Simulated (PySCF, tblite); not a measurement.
# C₃H₁₀Ge₂O: geometry, infrared bands and NMR shifts

Aim: predict the infrared bands and NMR shifts of C₃H₁₀Ge₂O (`C=C([CH2][GeH3])[O][GeH3]`).

Programs: tblite 0.8.0 and PySCF 2.14.0, with density-fitted response routines of our own. Each step states its level of theory. These are calculated values for one molecule in the gas phase, unless marked as measured. Atoms are numbered from 0 throughout.

### Step 1. Starting geometry

16 atoms, charge 0, multiplicity 1; geometry from: force field or distance geometry start.

Bonds of the start (Å): C0–C1 1.33, C1–C2 1.49, C2–Ge3 1.97, C1–O4 1.41, O4–Ge5 1.78, C0–H6 1.10, C0–H7 1.09, C2–H8 1.10, C2–H9 1.10, Ge3–H10 1.54, Ge3–H11 1.57, Ge3–H12 1.52, Ge5–H13 1.55, Ge5–H14 1.56, Ge5–H15 1.55.

### Step 2. Optimising the geometry with GFN2-xTB

What the job is given:

```
{"job": {"kind": "relax", "xc": "GFN2-xTB", "basis": "xTB"}, "charge": 0, "multiplicity": 1}
C      0.447300    -1.112000    -1.329700
C      0.064200    -0.390700    -0.280900
C     -1.205500    -0.720100     0.420400
Ge    -2.446100     0.806500     0.395000
O      0.848600     0.656400     0.232200
Ge     2.628100     0.603000     0.343400
H     -0.181400    -1.927500    -1.709900
H      1.374800    -0.907100    -1.860900
H     -1.706100    -1.612000     0.002300
H     -0.959300    -0.914900     1.475100
H     -2.889800     1.137300     1.829800
H     -3.755300     0.451000    -0.385700
H     -1.828000     2.064200    -0.204700
H      3.208800    -0.825600     0.458400
H      3.161100     1.449600     1.536200
H      3.230800     1.251100    -0.932400
```

Command:

```
$ OMP_NUM_THREADS=1 python probes_run.py task.json out
```

One launch serves the whole session: the jobs run in the order shown.

Standard output:

```text
step      E/eV     max force
  0    -528.11779    1.124
  1    -528.20408    0.698
  2    -528.28376    0.598
  3    -528.30765    0.571
  4    -528.34234    0.485
  5    -528.36284    0.436
  6    -528.38006    0.358
  7    -528.39402    0.305
  8    -528.40698    0.317
  9    -528.41526    0.265
 10    -528.42116    0.232
 11    -528.42583    0.193
 12    -528.42927    0.187
 13    -528.43215    0.162
 14    -528.43513    0.173
 15    -528.43811    0.192
 16    -528.44064    0.160
 17    -528.44250    0.116
 18    -528.44394    0.108
 19    -528.44541    0.147
 20    -528.44701    0.124
 21    -528.44866    0.136
 22    -528.45030    0.117
 23    -528.45191    0.104
 24    -528.45356    0.129
 25    -528.45541    0.151
 26    -528.45757    0.156
 27    -528.45984    0.166
 28    -528.46177    0.131
 29    -528.46328    0.100
 30    -528.46464    0.110
 31    -528.46624    0.135
 32    -528.46830    0.137
 33    -528.47042    0.128
 34    -528.47207    0.090
 35    -528.47324    0.077
 36    -528.47429    0.086
 37    -528.47537    0.080
 38    -528.47626    0.074
 39    -528.47693    0.059
 40    -528.47751    0.061
 41    -528.47816    0.070
 42    -528.47882    0.060
 43    -528.47937    0.059
 44    -528.47981    0.060
 45    -528.48020    0.063
 46    -528.48061    0.051
 47    -528.48102    0.046
 48    -528.48142    0.042
 49    -528.48186    0.050
 50    -528.48237    0.064
 51    -528.48295    0.060
 52    -528.48352    0.062
 53    -528.48402    0.057
 54    -528.48452    0.053
 55    -528.48513    0.085
 56    -528.48588    0.090
 57    -528.48660    0.069
 58    -528.48720    0.064
 59    -528.48775    0.065
 60    -528.48845    0.102
 61    -528.48940    0.112
 62    -528.49037    0.073
 63    -528.49102    0.056
 64    -528.49146    0.051
 65    -528.49188    0.091
 66    -528.49244    0.098
 67    -528.49320    0.062
 68    -528.49373    0.044
 69    -528.49405    0.046
 70    -528.49442    0.044
 71    -528.49475    0.037
 72    -528.49498    0.032
 73    -528.49515    0.032
 74    -528.49532    0.036
 75    -528.49554    0.037
 76    -528.49576    0.034
 77    -528.49593    0.026
 78    -528.49605    0.024
 79    -528.49620    0.028
 80    -528.49644    0.052
 81    -528.49680    0.066
 82    -528.49715    0.051
 83    -528.49735    0.026
 84    -528.49744    0.023
 85    -528.49753    0.028
 86    -528.49767    0.044
 87    -528.49787    0.050
 88    -528.49805    0.035
 89    -528.49815    0.015
 90    -528.49818    0.013
 91    -528.49820    0.011
 92    -528.49822    0.010
```

Along the way: (not every step is listed)

```tsv
step	energy from step 0 (eV)	largest force (eV/Å)
0	0.0000	1.1239
1	-0.0863	0.6985
2	-0.1660	0.5979
3	-0.1899	0.5708
4	-0.2246	0.4852
5	-0.2450	0.4359
6	-0.2623	0.3579
7	-0.2762	0.3045
8	-0.2892	0.3174
15	-0.3203	0.1918
22	-0.3325	0.1165
29	-0.3455	0.1004
36	-0.3565	0.0857
43	-0.3616	0.0592
50	-0.3646	0.0645
57	-0.3688	0.0692
64	-0.3737	0.0507
71	-0.3770	0.0374
78	-0.3783	0.0243
85	-0.3797	0.0284
87	-0.3801	0.0496
88	-0.3803	0.0347
89	-0.3804	0.0152
90	-0.3804	0.0130
91	-0.3804	0.0110
92	-0.3804	0.0098
```

Close pairs (by a distance rule), those that changed most:

```tsv
bond	before (Å)	after (Å)	change (Å)
Ge5–H14	1.557	1.488	-0.069
Ge3–H11	1.565	1.499	-0.066
Ge5–H15	1.553	1.501	-0.052
Ge5–H13	1.546	1.501	-0.045
C1–O4	1.405	1.364	-0.041
Ge3–H10	1.538	1.497	-0.041
Ge3–H12	1.524	1.490	-0.034
O4–Ge5	1.784	1.758	-0.026
```

The final coordinates are the input of the step that follows.

### Step 3. Harmonic vibrations with GFN2-xTB

What the job is given:

```
{"job": {"kind": "ir", "xc": "GFN2-xTB", "basis": "xTB"}, "charge": 0, "multiplicity": 1}
C      0.514261    -1.272575    -1.271468
C      0.085978    -0.654904    -0.180617
C     -1.267233    -0.833461     0.419734
Ge    -2.214162     0.912126     0.444789
O      0.814348     0.256676     0.525754
Ge     2.485876     0.722329     0.241748
H     -0.106509    -1.977411    -1.792358
H      1.500458    -1.085536    -1.670019
H     -1.834895    -1.585034    -0.124939
H     -1.149864    -1.169308     1.451669
H     -2.783713     1.199194     1.799457
H     -3.359047     0.901022    -0.523063
H     -1.331214     2.051697     0.067352
H      3.349759    -0.504149     0.298571
H      2.687652     1.643869     1.392596
H      2.600708     1.404408    -1.090618
```

Standard output:

```text
mode    cm-1     km/mol
  1    -104.4      0.07
  2      49.4      0.65
  3      56.7      2.30
  4     119.7      2.84
  5     151.9      2.27
  6     173.0      0.35
  7     302.2     19.58
  8     415.7      1.05
  9     480.6     21.35
 10     484.3     31.16
 11     522.7    145.92
 12     531.0     65.84
 13     572.9     75.93
 14     628.4     59.49
 15     669.1     73.51
 16     704.5      8.99
 17     744.2    300.14
 18     783.9    300.01
 19     792.3     78.34
 20     794.3    147.50
 21     814.8    142.18
 22     820.8    151.07
 23     854.9    128.98
 24     870.7     70.33
 25     915.6     35.86
 26     976.5     65.31
 27    1092.9     29.76
 28    1177.3     44.68
 29    1229.1    148.51
 30    1388.9      5.44
 31    1429.9      3.22
 32    1708.2    130.28
 33    1944.0     90.84
 34    1975.1    181.69
 35    2005.7    491.70
 36    2055.8    447.71
 37    2097.0    439.29
 38    2100.3    394.51
 39    2953.2     23.19
 40    2997.9     24.48
 41    3060.4     43.10
 42    3147.6     29.69
```

The strongest bands and the atoms that carry them (share of the mass-weighted mode):

```tsv
cm⁻¹	km/mol	atoms
744	300.1	H14 36 %, H13 30 %, H15 26 %
784	300.0	H12 31 %, H11 28 %, H10 27 %
821	151.1	H15 50 %, H13 42 %
1975	181.7	H11 48 %, H10 38 %, H12 13 %
2006	491.7	H15 49 %, H13 49 %
2056	447.7	H10 51 %, H11 46 %
2097	439.3	H12 81 %
2100	394.5	H14 87 %
```

### Step 4. Shielding tensors: PBE0/pcSseg-1

Same as in step 3 but for these lines:

```diff
@@ -1,2 +1,2 @@
-{"job": {"kind": "ir", "xc": "GFN2-xTB", "basis": "xTB"}, "charge": 0, "multiplicity": 1}
+{"job": {"kind": "nmr", "xc": "PBE0", "basis": "pcSseg-1"}, "charge": 0, "multiplicity": 1}
 C      0.514261    -1.272575    -1.271468
```

Method: GIAO PBE0/pcSseg-1 NMR shielding, non-relativistic, gas phase.

Standard output:

```text
coarse grid: 60272 points
cycle   1  E = -4348.1608918884  dE = -7.044e-01  |g| = 1.354e+00  |ddm| = 3.765e+00
cycle   2  E = -4347.9962856253  dE =  1.646e-01  |g| = 1.596e+00  |ddm| = 1.631e+00
cycle   3  E = -4348.3025561680  dE = -3.063e-01  |g| = 3.248e-01  |ddm| = 1.206e+00
cycle   4  E = -4348.3198981282  dE = -1.734e-02  |g| = 1.054e-01  |ddm| = 2.825e-01
cycle   5  E = -4348.3217730128  dE = -1.875e-03  |g| = 2.462e-02  |ddm| = 9.797e-02
cycle   6  E = -4348.3219199718  dE = -1.470e-04  |g| = 7.328e-03  |ddm| = 2.415e-02
cycle   7  E = -4348.3219301649  dE = -1.019e-05  |g| = 1.292e-03  |ddm| = 5.963e-03
cycle   8  E = -4348.3219305872  dE = -4.223e-07  |g| = 3.676e-04  |ddm| = 1.527e-03
final grid: 124632 points
cycle   9  E = -4348.3219259579  dE = -3.681e-08  |g| = 4.241e-04  |ddm| = 1.668e-03
cycle  10  E = -4348.3219259215  dE =  3.639e-08  |g| = 5.702e-04  |ddm| = 8.622e-04
cycle  11  E = -4348.3219259986  dE = -7.708e-08  |g| = 9.419e-05  |ddm| = 5.205e-04
cycle  12  E = -4348.3219260005  dE = -1.927e-09  |g| = 9.158e-06  |ddm| = 7.449e-05
cycle  13  E = -4348.3219260006  dE = -1.637e-11  |g| = 6.648e-06  |ddm| = 1.329e-05
converged SCF energy = -4348.3219260006

GIAO shielding tensors (ppm)
atom      isotropic    diamagn.    paramagn.     s11        s22        s33       span
  0 C      101.037     257.869    -156.832     17.940    131.978    153.194    135.254
  1 C       16.178     253.980    -237.802    -95.707     42.756    101.484    197.192
  2 C      165.357     250.026     -84.668    144.901    156.076    195.096     50.195
  3 Ge    1565.903    2754.525   -1188.622   1477.208   1527.007   1693.493    216.285
  4 O      225.917     408.361    -182.445    131.022    251.845    294.883    163.860
  5 Ge    1430.308    2757.139   -1326.832   1319.240   1341.192   1630.490    311.250
  6 H       27.517      32.306      -4.789     24.747     26.318     31.485      6.738
  7 H       27.975      33.086      -5.111     24.681     25.937     33.308      8.627
  8 H       29.810      31.211      -1.402     24.706     28.876     35.848     11.142
  9 H       29.480      30.448      -0.967     25.132     28.044     35.264     10.132
 10 H       28.086      28.900      -0.814     21.496     22.644     40.118     18.622
 11 H       28.173      28.887      -0.715     21.356     22.908     40.253     18.897
 12 H       28.135      29.893      -1.758     20.385     25.557     38.463     18.078
 13 H       26.788      29.084      -2.296     20.221     22.473     37.671     17.450
 14 H       27.043      29.318      -2.275     19.752     23.235     38.141     18.389
 15 H       26.763      29.572      -2.809     20.231     22.629     37.429     17.198
```

It took 56 s on 1 thread of Arm Neoverse V1, shared host; peak memory 1 GiB.

The references, computed at this level on geometries of the same kind, shield at (ppm): 1H TMS 31.72, 13C TMS 186.9, 17O H2O 336.1, 73Ge GeMe4 1331. Their shielding less the atom's gives the shift. The references are single molecules in the gas phase, so shifts against H2O, NH3, PH3, H3PO4 or CFCl3 are not on the usual liquid scales and can be off by tens of ppm. Atoms listed in one row are averaged.

```tsv
atoms	environment	σ (ppm)	δ (ppm)
C1	alkene carbon bearing oxygen	16.2	170.7
C0	β carbon of an enol-ether or enamine type C=C	101.0	85.9
C2	allylic sp3 CH2 bonded to Ge	165.4	21.6
H13, H14, H15	hydrogen on a germanium bonded to O	26.86	4.85
H6	hydrogen on a β carbon of an enol-ether or enamine type C=C	27.52	4.20
H7	hydrogen on a β carbon of an enol-ether or enamine type C=C	27.98	3.74
H10, H11, H12	hydrogen on a germanium bonded to C	28.13	3.59
H8, H9	hydrogen on an allylic sp3 CH2 bonded to Ge	29.64	2.07
Ge5	germanium bonded to O, 3 H	1430	-99
Ge3	germanium bonded to C, 3 H	1566	-235
O4	oxygen bonded to C, Ge	225.9	110.2
```

The run also stored atomic charges by several schemes (e):

```tsv
atoms	Mulliken	IAO	Hirshfeld	ESP fit
C0	-0.20	-0.44	-0.17	-0.74
C1	0.08	0.23	0.07	0.39
C2	-0.40	-0.51	-0.15	-0.35
Ge3	0.28	0.50	0.30	0.34
O4	-0.70	-0.57	-0.20	-0.34
Ge5	0.51	0.73	0.40	0.43
```

Mayer bond orders: C0–C1 1.87, C1–C2 1.02, C2–Ge3 0.90, C1–O4 0.97, O4–Ge5 0.75.

Orbitals, density, ELF and potential are computed afterwards from the orbital file.

Frontier orbitals at PBE0/pcSseg-1, with the share of their density that lies nearest to each atom:

```tsv
orbital	energy (eV)	lies on
HOMO	-6.60	C0 40 %; C1 20 %; O4 17 %
LUMO	0.34	Ge5 19 %; H13, H14, H15 about 17 % each; O4 12 %
```

ELF in a plane through or near 6 of the atoms.

Ten even steps from ' ' (0.00) to '@' (1.00):
```
                                                        
                                                        
                                                        
            --##%%##::                                  
          **@@@@@@@@@@::            ..--####++          
        ..##@@@@@@@@%%              ==@@@@@@@@##        
          --##@@@@%%::  ..::      ..**@@@@@@@@@@::      
        ..::--::::..::++%%%%==    ::==##@@@@@@##..      
      ..++##++::--..++####%%==  ..------**%%**::        
      ##@@@@@@##::::**##****....++##**==::....          
      ##@@@@@@@@**....==**==**##..::##==..              
      ::%%@@@@##..    --**==##%%::--##++..              
        ::++--      ::**%%##====##@@@@@@--              
                  ::++####++..  ##@@@@@@**              
                  ..--++++--..  ..##@@%%..              
                    ....::::..                          
                                                        
                                                        
                                                        
                                                        
```
The map spans 11.8 Å across and 10.5 Å up, centred on the molecule. Atoms in the plane (x, y in Å): C2 (1.3, -0.6), O4 (-0.7, 0.6), H8 (1.8, -1.6), H10 (3.0, 1.7), H13 (-3.3, 0.0), H14 (-2.5, 2.3).

On the surface of density 0.002 e/bohr³ the electrostatic potential runs from -0.85 V near O4 to 1.48 V near H14.

### Step 5. Summary of results

```
                                                              quantity                             value
                             strongest single infrared mode (GFN2-xTB)             2006 cm⁻¹, 492 km/mol
                                          zero-point energy (GFN2-xTB)                     66.6 kcal/mol
                                13C shifts against TMS (PBE0/pcSseg-1)             170.7, 85.9, 21.6 ppm
1H shifts against TMS (PBE0/pcSseg-1, means over atoms taken as alike)  4.85, 4.20, 3.74, 3.59, 2.07 ppm
                             73Ge shifts against GeMe4 (PBE0/pcSseg-1)                     -99, -235 ppm
                                17O shifts against H2O (PBE0/pcSseg-1)                         110.2 ppm
                                 surface potential, least and greatest                -0.85 V and 1.48 V
```

**Reading.** Relaxing lowered the energy by 0.380 eV in 92 steps; the close pair that moved most is Ge5–H14, from 1.557 to 1.488 Å. The lowest mode is imaginary (104i cm⁻¹), so the xTB geometry is not a minimum. The strongest single mode, at 2006 cm⁻¹, moves mainly H15 and H13. GFN2-xTB is a fitted tight-binding method: band positions and strengths are rough. Its intensities can rank the bands wrongly. C1 (alkene carbon bearing oxygen) lies farthest downfield among carbon, at 170.7 ppm; an sp2 carbon further deshielded by the attached heteroatom. At PBE0/pcSseg-1: The widest tensor belongs to Ge5: span 311 ppm, with a paramagnetic part of -1327 ppm. Spin-orbit coupling is left out, which matters for shieldings and couplings at and beside the heavy atoms.
